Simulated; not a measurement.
I need energies of removing a hydrogen of C2H6BClGe, SMILES ClC1[BH][GeH2][CH2]1. Use the DFT code, driven from Python. Use (for the species named): r2SCAN, def2-SVPD basis, multiplicity 1.

`c2h6bclge.xyz`
```text
11

Cl    1.50510    1.35520    1.57090
C    -0.00830    0.87650    0.67770
B    -0.48830   -0.59610    1.15350
Ge   -0.09950   -1.19520   -0.75710
C     0.27420    0.63670   -0.81430
H    -0.83000    1.62380    0.82560
H    -0.77270   -1.09220    2.18580
H     1.08280   -2.13560   -0.91020
H    -1.49980   -1.53570   -1.42710
H    -0.42390    1.21160   -1.42520
H     1.32570    0.79400   -1.05900
```

`run_bde.py`:
```python
import dft as az


def single_point(molecule, charge=0, unpaired=0):
    calc = (
        molecule.calculation()
        .basis(gaussian='def2-SVPD')
        .functional('r2SCAN')
    )
    if charge:
        calc = calc.charge(charge)
    if unpaired:
        calc = calc.spin('collinear', total=unpaired)
    report = calc.run(threads=1, pin='off').report
    if report['published_state_doubts']:
        print('  doubts:', report['published_state_doubts'])
    return report['free_energy_ev']

def without(molecule, index):
    rest = az.Crystal.molecule()
    for i, site in enumerate(molecule.cartesian_sites):
        if i != index:
            rest = rest.atom(site.symbol, site.position_ang)
    return rest

geometry = az.Crystal.molecule_from_extxyz('c2h6bclge.xyz')

whole = single_point(geometry, 0)
hydrogen = single_point(az.Crystal.molecule().atom('H', (0, 0, 0)), 0, 1)
print(f'E(molecule) = {whole:.5f} eV, E(H) = {hydrogen:.5f} eV')
for index in [5, 6, 8]:
    radical = single_point(without(geometry, index), 0, 1)
    print(f'H{index}: homolysis {96.485332 * (radical + hydrogen - whole):.1f} kJ/mol')
```

Output of `python run_bde.py`:
```text
E(molecule) = -71871.35233 eV, E(H) = -13.58417 eV
H5: homolysis 384.6 kJ/mol
H6: homolysis 431.3 kJ/mol
H8: homolysis 317.3 kJ/mol
```

What to keep in mind:
- Total energies depend on the basis set; only differences at equal settings carry meaning.
- The geometry is a force-field or estimated start, not a minimum of this method, and the basis set is short of its limit. All parts are taken at fixed geometry, without zero-point energy.
- Finished in 2.3 min on 1 thread of Arm Neoverse V2 (shared host), peak memory 0.39 GiB.

(Lines on the test bed's own set-up are left out of the output.)
